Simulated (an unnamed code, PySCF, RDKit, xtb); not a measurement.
# CH2BIn: from the formula to a structure, part 2 of 2

Task: start from the formula CH2BIn, draw up candidate structures, narrow them down in stages, and characterise the one that lies lowest at 298.15 K.

xtb, the unnamed code and PySCF; isolated molecules. The steps go on from the part before.

## 12. The ranking

Energies in kcal/mol from c182a; G adds the thermal terms to the CCSD(T)/def2-TZVPP energy. The columns left of the relaxed level are at the tight-binding geometries, except for labels with r, relaxed at the screening level.

| label | SMILES | spin | r2SCAN-D4/def2-SVP | PBE-D3(BJ)/def2-SVP | HF/def2-TZVPP | MP2/def2-TZVPP | CCSD(T)/def2-TZVPP | G | share at equilibrium | T1 |
| --- | --- | --- | --- | --- | --- | --- | --- | --- | --- | --- |
| c182a | B=[CH][In] | singlet | 0.0 | 0.0 | 0.0 | 0.0 | 0.0 | 0.0 | 100.0 % | 0.018 |
| c902 | C=[B][In] | singlet | 17.1 | 17.5 | 11.1 | 22.4 | 17.3 | 17.3 | < 0.1 % | 0.017 |
| c913ar | [B]1=[CH][InH]1 | singlet | 46.1 | 47.8 | 56.7 | 46.3 | 44.7 | 44.0 | < 0.1 % | 0.019 |

Lowest found: c182a, `B=[CH][In]`, a singlet of point group Cs. Bond lengths: C1–B2 1.360 Å, C1–In3 2.325 Å, B2–H4 1.197 Å, C1–H5 1.093 Å. Angles: B2–C1–In3 99.7°, C1–B2–H4 170.9°, B2–C1–H5 157.1°, In3–C1–H5 103.2°.

```xyz
5

C    -3.0745    1.7358   -0.2597
B    -3.3406    0.6858    0.5624
In   -3.1662    3.4727    1.2829
H    -3.5857   -0.1082    1.4236
H    -2.8470    2.2466   -1.1989
```

## 13. Density, orbitals and dipole (PBE0/def2-TZVPD)

input.yaml

```yaml
crystal:
  periodic: [false, false, false]
  atoms:
    - {symbol: C, position_ang: [-3.074481, 1.735787, -0.259740]}
    - {symbol: B, position_ang: [-3.340630, 0.685815, 0.562396]}
    - {symbol: In, position_ang: [-3.166197, 3.472694, 1.282945]}
    - {symbol: H, position_ang: [-3.585668, -0.108181, 1.423574]}
    - {symbol: H, position_ang: [-2.847014, 2.246618, -1.198860]}
basis:
  gaussian: {orbitals: def2-TZVPD}
hamiltonian: {xc: pbe0}
output: {forces: true, orbitals: {seedname: orbitals}}
```

Run with:

```
$ dft run input.yaml --threads 1 --pin off --max-ram 2610MiB --events-out events.jsonl --progress --plain --runs-dir runs
```

Standard output, shortened:

```text
Warning: RAYON_NUM_THREADS=1 ignored (pool sized by the plan → 1); use --threads N
Functional definition: PBE0
  name "PBE0"
[...]
954 factors; their error is unknown
[...]
mean field -6916.57782826 eV, -254.1795469638 hartree, gradient 3.6e-5 eV, S^2 0.000000; 0 other end points of the search recorded, 0 dependent functions left out
[...]
reference -6916.57786367 eV, -254.1795482648 hartree; 17, 17 occupied and 131, 131 virtual orbitals, 954 factors
Total energy: -6916.57786367 eV, -254.1795482648 hartree
Atom 0 at    -3.074481     1.735787    -0.259740 Å, force    -0.115834    -0.366264     0.405561 eV/Å
Atom 1 at    -3.340630     0.685815     0.562396 Å, force     0.138339     0.655439    -0.361691 eV/Å
Atom 2 at    -3.166197     3.472694     1.282945 Å, force     0.004729    -0.292585    -0.200903 eV/Å
Atom 3 at    -3.585668    -0.108181     1.423574 Å, force     0.101127     0.327962    -0.353881 eV/Å
Atom 4 at    -2.847014     2.246618    -1.198860 Å, force    -0.128362    -0.324553     0.510913 eV/Å
Dipole moment:    -0.001181     0.336093     0.207358 e Å
```

Run time: 2.7 s. Hardware: 1 thread of Intel Xeon 6975P-C (Granite Rapids), shared host.

## 14. Frequencies after a tight-binding relaxation (GFN2-xTB)

start.xyz

```xyz
5
c182a
C     -3.074481     1.735787    -0.259740
B     -3.340630     0.685815     0.562396
In    -3.166197     3.472694     1.282945
H     -3.585668    -0.108181     1.423574
H     -2.847014     2.246618    -1.198860
```

Run with:

```
$ xtb start.xyz --gfn 2 --ohess tight
```

Standard output, shortened:

```text
* xtb version 6.7.1
[...]
          :  # basis functions                  20          :
[...]
          :  # electrons                        12          :
[...]
          :  Hamiltonian                  GFN2-xTB          :
[...]
          :  net charge                          0          :
          :  unpaired electrons                  0          :
[...]
   *** convergence criteria satisfied after 16 iterations ***
[...]
   *** GEOMETRY OPTIMIZATION CONVERGED AFTER 13 ITERATIONS ***
[...]
   *** convergence criteria satisfied after 3 iterations ***
[...]
         ::                     SUMMARY                     ::
         :::::::::::::::::::::::::::::::::::::::::::::::::::::
         :: total energy              -5.544829066202 Eh    ::
         :: gradient norm              0.000052091152 Eh/a0 ::
         :: HOMO-LUMO gap              3.203593306720 eV    ::
         ::.................................................::
         :: SCC energy                -5.632979410322 Eh    ::
         :: -> isotropic ES            0.035058148238 Eh    ::
         :: -> anisotropic ES          0.009515669702 Eh    ::
         :: -> anisotropic XC          0.001078117337 Eh    ::
         :: -> dispersion             -0.002815363600 Eh    ::
         :: repulsion energy           0.088150344120 Eh    ::
         :: add. restraining           0.000000000000 Eh    ::
         :: total charge               0.000000000000 e     ::
         :::::::::::::::::::::::::::::::::::::::::::::::::::::
[...]
         6        2.0000           -0.2938794              -7.9969 (HOMO)
         7                         -0.1761495              -4.7933 (LUMO)
[...]
     #   Z          covCN         q      C6AA      α(0)
     1   6 C        2.657    -0.316    36.867     9.934
     2   5 B        1.950     0.131    39.711    13.255
Molecule has the following symmetry elements: (sigma)
It seems to be the Cs point group
     3  49 In       0.924     0.299   521.644    59.883
     4   1 H        0.943    -0.126     6.549     4.001
     5   1 H        0.926     0.012     2.856     2.643
[...]
          | TOTAL ENERGY               -5.544829066194 Eh   |
          | TOTAL ENTHALPY             -5.515865992083 Eh   |
          | TOTAL FREE ENERGY          -5.549530204311 Eh   |
          | GRADIENT NORM               0.000052004368 Eh/α |
[...]
```

## 15. Electronic excitations (TD-B3LYP/def2-SVPD)

An in-house driver calls PySCF's response routines at TD-B3LYP/def2-SVPD; it has no typed input.

Standard output:

```text
coarse grid: 23392 points
cycle   1  E = -253.1934859191  dE = -1.998e+01  |g| = 1.955e+00  |ddm| = 1.362e+01
cycle   2  E = -236.1127633031  dE =  1.708e+01  |g| = 7.407e+00  |ddm| = 3.676e+01
cycle   3  E = -254.2513608421  dE = -1.814e+01  |g| = 2.648e-01  |ddm| = 3.636e+01
cycle   4  E = -254.2504703769  dE =  8.905e-04  |g| = 2.605e-01  |ddm| = 6.894e-01
cycle   5  E = -254.2705222841  dE = -2.005e-02  |g| = 9.222e-02  |ddm| = 3.249e-01
cycle   6  E = -254.2730323465  dE = -2.510e-03  |g| = 1.107e-02  |ddm| = 1.285e-01
cycle   7  E = -254.2730689898  dE = -3.664e-05  |g| = 4.906e-03  |ddm| = 3.018e-02
cycle   8  E = -254.2730761755  dE = -7.186e-06  |g| = 1.703e-03  |ddm| = 9.624e-03
final grid: 47208 points
cycle   9  E = -254.2730701052  dE =  2.065e-06  |g| = 2.881e-03  |ddm| = 6.887e-03
cycle  10  E = -254.2730636886  dE =  6.417e-06  |g| = 4.983e-03  |ddm| = 1.104e-02
cycle  11  E = -254.2730734289  dE = -9.740e-06  |g| = 6.298e-04  |ddm| = 6.803e-03
cycle  12  E = -254.2730735530  dE = -1.241e-07  |g| = 4.150e-05  |ddm| = 6.549e-04
cycle  13  E = -254.2730735536  dE = -5.498e-10  |g| = 4.918e-06  |ddm| = 7.788e-05
converged SCF energy = -254.2730735536

Static polarisability (au): isotropic 78.091, principal 59.539 67.517 107.217

Singlet excitations
state   eV       nm        f      main configurations
  1   2.9622    418.6   0.00003   H-1->L 0.99
  2   2.9664    418.0   0.02128   H->L 0.98
  3   3.4925    355.0   0.04210   H->L+1 0.98
  4   3.8864    319.0   0.01228   H-1->L+1 0.90, H->L+2 0.08
  5   4.8077    257.9   0.00331   H-1->L+2 0.93
  6   5.1362    241.4   0.29941   H->L+2 0.65, H->L+3 0.13, H-1->L+4 0.10
  7   5.3942    229.8   0.00315   H->L+4 0.98
  8   5.7223    216.7   0.07372   H-1->L+3 0.84, H-1->L+5 0.14

Triplet excitations (Tamm-Dancoff, eV): 2.2784 2.8080 2.8392
```

The roots found:

| excited state | energy (eV) | strength |
| --- | --- | --- |
| 1 | 2.962 | 0.0000 |
| 2 | 2.966 | 0.0213 |
| 3 | 3.493 | 0.0421 |
| 4 | 3.886 | 0.0123 |
| 5 | 4.808 | 0.0033 |
| 6 | 5.136 | 0.2994 |
| 7 | 5.394 | 0.0032 |
| 8 | 5.722 | 0.0737 |

## 16. The cation at the same geometry (PBE0/def2-TZVPD)

Changes to input.yaml since step 13:

```diff
@@ -9,4 +9,9 @@
 basis:
-  gaussian: {orbitals: def2-TZVPD}
-hamiltonian: {xc: pbe0}
-output: {forces: true, orbitals: {seedname: orbitals}}
+  gaussian:
+    orbitals: def2-TZVPD
+total_charge: 1
+magnetization:
+  spin_polarized: true
+  initial_magnetization: 1
+hamiltonian:
+  xc: pbe0
```

Run with:

```
$ dft run input.yaml --threads 1 --pin off --max-ram 2610MiB --events-out events.jsonl --progress --plain --runs-dir runs
```

Standard output:

```text
Warning: RAYON_NUM_THREADS=1 ignored (pool sized by the plan → 1); use --threads N
[... 2 set-up lines as earlier in the session ...]
  parameter a = 0.25
  parameter kappa = 0.804
  parameter beta = 0.06672455060314922
  exchange = (1 - a)*pbe_x(kappa = kappa, mu = beta*pi^2/3) + a*exact_x
  correlation = pbe_c(beta = beta)
954 factors; their error is unknown
mean field evaluation 1: about -6886.2925 eV, gradient 6.4e1 eV
mean field evaluation 2: about -6734.8525 eV, gradient 1.2e2 eV
mean field evaluation 4: about -6906.2560 eV, gradient 1.9e1 eV
mean field evaluation 8: about -6908.5205 eV, gradient 2.8e-1 eV
mean field evaluation 16: about -6908.5642 eV, gradient 3.0e-3 eV
mean field evaluation 32: about -6908.5642 eV, gradient 1.1e-5 eV
mean field -6908.56423425 eV, -253.8850528157 hartree, gradient 1.2e-5 eV, S^2 0.760984; 2 other end points of the search recorded, 0 dependent functions left out
reference -6908.56426438 eV, -253.8850539229 hartree; 17, 16 occupied and 131, 132 virtual orbitals, 954 factors
Total energy: -6908.56426438 eV, -253.8850539229 hartree
```

It took 9.6 s on 1 thread of Intel Xeon 6975P-C (Granite Rapids), shared host.

Difference from the parent: 8.01 eV.

## 17. The anion at the same geometry (PBE0/def2-TZVPD)

Changes to input.yaml since step 16:

```diff
@@ -9,9 +9,6 @@
 basis:
-  gaussian:
-    orbitals: def2-TZVPD
-total_charge: 1
-magnetization:
-  spin_polarized: true
-  initial_magnetization: 1
-hamiltonian:
-  xc: pbe0
+  gaussian: {orbitals: def2-TZVPD}
+hamiltonian: {xc: {name: PBE0}}
+magnetization: {spin_polarized: true, initial_magnetization: 1}
+total_charge: -1
+scf: {lower_state_search: "off"}
```

Run with:

```
$ dft run input.yaml --threads 1 --pin off --max-ram 2610MiB --events-out events.jsonl --progress --plain --runs-dir runs
```

Standard output, shortened:

```text
Warning: RAYON_NUM_THREADS=1 ignored (pool sized by the plan → 1); use --threads N
[... 2 set-up lines as earlier in the session ...]
[...]
954 factors; their error is unknown
[...]
mean field -6917.02608046 eV, -254.1960199281 hartree, gradient 3.8e-6 eV, S^2 0.754217; 0 other end points of the search recorded, 0 dependent functions left out
reference -6917.02611521 eV, -254.1960212051 hartree; 18, 17 occupied and 130, 131 virtual orbitals, 954 factors
Total energy: -6917.02611521 eV, -254.1960212051 hartree
Checks for a lower state left out: stability, starts, cluster_reference, orbital_swaps, neighbouring_geometries, increment
```

Run time: 2.8 s. Hardware: 1 thread of Intel Xeon 6975P-C (Granite Rapids), shared host.

Parent less the species with the added electron: 0.45 eV.

## 18. The triplet at the same geometry (PBE0/def2-TZVPD)

Changes to input.yaml since step 17:

```diff
@@ -9,6 +9,8 @@
 basis:
-  gaussian: {orbitals: def2-TZVPD}
-hamiltonian: {xc: {name: PBE0}}
-magnetization: {spin_polarized: true, initial_magnetization: 1}
-total_charge: -1
-scf: {lower_state_search: "off"}
+  gaussian:
+    orbitals: def2-TZVPD
+magnetization:
+  spin_polarized: true
+  initial_magnetization: 2
+hamiltonian:
+  xc: {name: PBE0}
```

Run with:

```
$ dft run input.yaml --threads 1 --pin off --max-ram 2610MiB --events-out events.jsonl --progress --plain --runs-dir runs
```

Standard output, shortened:

```text
Warning: RAYON_NUM_THREADS=1 ignored (pool sized by the plan → 1); use --threads N
[... 7 set-up lines as earlier in the session ...]
954 factors; their error is unknown
mean field evaluation 1: about -6897.8689 eV, gradient 5.0e1 eV
mean field evaluation 2: about -6762.8974 eV, gradient 1.2e2 eV
mean field evaluation 4: about -6913.4047 eV, gradient 1.2e1 eV
mean field evaluation 8: about -6914.2952 eV, gradient 1.5e-1 eV
mean field evaluation 16: about -6914.3387 eV, gradient 2.9e-3 eV
mean field evaluation 32: about -6914.0203 eV, gradient 2.3e0 eV
mean field -6914.33869686 eV, -254.0972604024 hartree, gradient 1.5e-5 eV, S^2 2.008865; 4 other end points of the search recorded, 0 dependent functions left out
reference -6914.33873680 eV, -254.0972618701 hartree; 18, 16 occupied and 130, 132 virtual orbitals, 954 factors
Total energy: -6914.33873680 eV, -254.0972618701 hartree
```

Run time: 6.3 s. Hardware: 1 thread of Intel Xeon 6975P-C (Granite Rapids), shared host.

It lies 2.24 eV above the singlet.

## 19. Stability of the closed-shell solution (PBE0/def2-SVP)

job.py

```python
from pyscf import gto, dft

system = gto.M(
    atom=[
    ('C', (-3.074481, 1.735787, -0.259740)),
    ('B', (-3.340630, 0.685815, 0.562396)),
    ('In', (-3.166197, 3.472694, 1.282945)),
    ('H', (-3.585668, -0.108181, 1.423574)),
    ('H', (-2.847014, 2.246618, -1.198860)),
],
    basis='def2-svp',
    spin=0,
    verbose=3,
    ecp={'In': 'def2-svp'},
    max_memory=1860,
    charge=0,
)

mf = dft.RKS(system)
mf.xc = 'pbe0'
mf = mf.density_fit(auxbasis='def2-universal-jkfit')
mf.grids.level = 3
mf.max_cycle = 100
mf.kernel()
if not mf.converged:
    mf = mf.newton().run(mf.mo_coeff, mf.mo_occ)

etot = mf.e_tot
print(f'total energy: {etot:.8f} hartree')
mo_i, mo_e, stable_i, stable_e = mf.stability(internal=True, external=True, return_status=True)
print('stable: internal', stable_i, 'external', stable_e)
```

Run with:

```
$ OMP_NUM_THREADS=1 python job.py
```

Standard output:

```text
converged SCF energy = -254.102638390788
total energy: -254.10263839 hartree
<class 'pyscf.df.df_jk.DFRKS'> wavefunction is stable in the internal stability analysis
<class 'pyscf.df.df_jk.DFRKS'> wavefunction is stable in the real -> complex stability analysis
<class 'pyscf.df.df_jk.DFRKS'> wavefunction is stable in the RHF/RKS -> UHF/UKS stability analysis
stable: internal True external True
```

## 20. Summary of results

What follows sums up all 2 parts.

| quantity | value |
| --- | --- |
| lowest structure found | B=[CH][In], singlet, Cs |
| next finalist | C=[B][In], singlet, 17.3 kcal/mol higher in G |
| share at equilibrium, among the finalists | 100.0 % |
| funnel | 29 starts, 9 minima at GFN2-xTB, 8 screening runs, 1 rescued, 3 relaxed, 3 ranked |
| harmonic wavenumbers, lowest and highest (PBE-D3(BJ)/def2-SVP) | 128 and 3249 cm⁻¹ |
| rotational constants, same geometry | 1.155, 0.1268, 0.1142 cm⁻¹ |
| dipole moment (PBE0/def2-TZVPD) | 1.90 D |
| HOMO energy (PBE0/def2-TZVPD) | -6.11 eV |
| LUMO energy (PBE0/def2-TZVPD) | -1.97 eV |
| HOMO–LUMO gap (PBE0/def2-TZVPD) | 4.14 eV |
| lowest excitation (TD-B3LYP/def2-SVPD) | 2.96 eV (f = 0.000) |
| strongest of the states computed, same level | 5.14 eV (f = 0.299) |
| lowest triplet excitation, same level, Tamm-Dancoff | 2.28 eV |
| vertical ionisation energy | 8.01 eV |
| vertical electron affinity | 0.45 eV |
| vertical triplet less singlet | +2.24 eV |

What this shows: The lowest structure found is `B=[CH][In]`. The margin of 17.3 kcal/mol over the next finalist is beyond the usual error of the last level; it says nothing of structures that weren't ranked. r2SCAN-D4/def2-SVP, PBE-D3(BJ)/def2-SVP, HF/def2-TZVPP and MP2/def2-TZVPP already put its bonding pattern lowest among the structures in one piece. Spin-orbit coupling, which matters for elements this heavy, is left out. Lowest found is not proven lowest: the search is finite, and each finalist counts with one conformer.
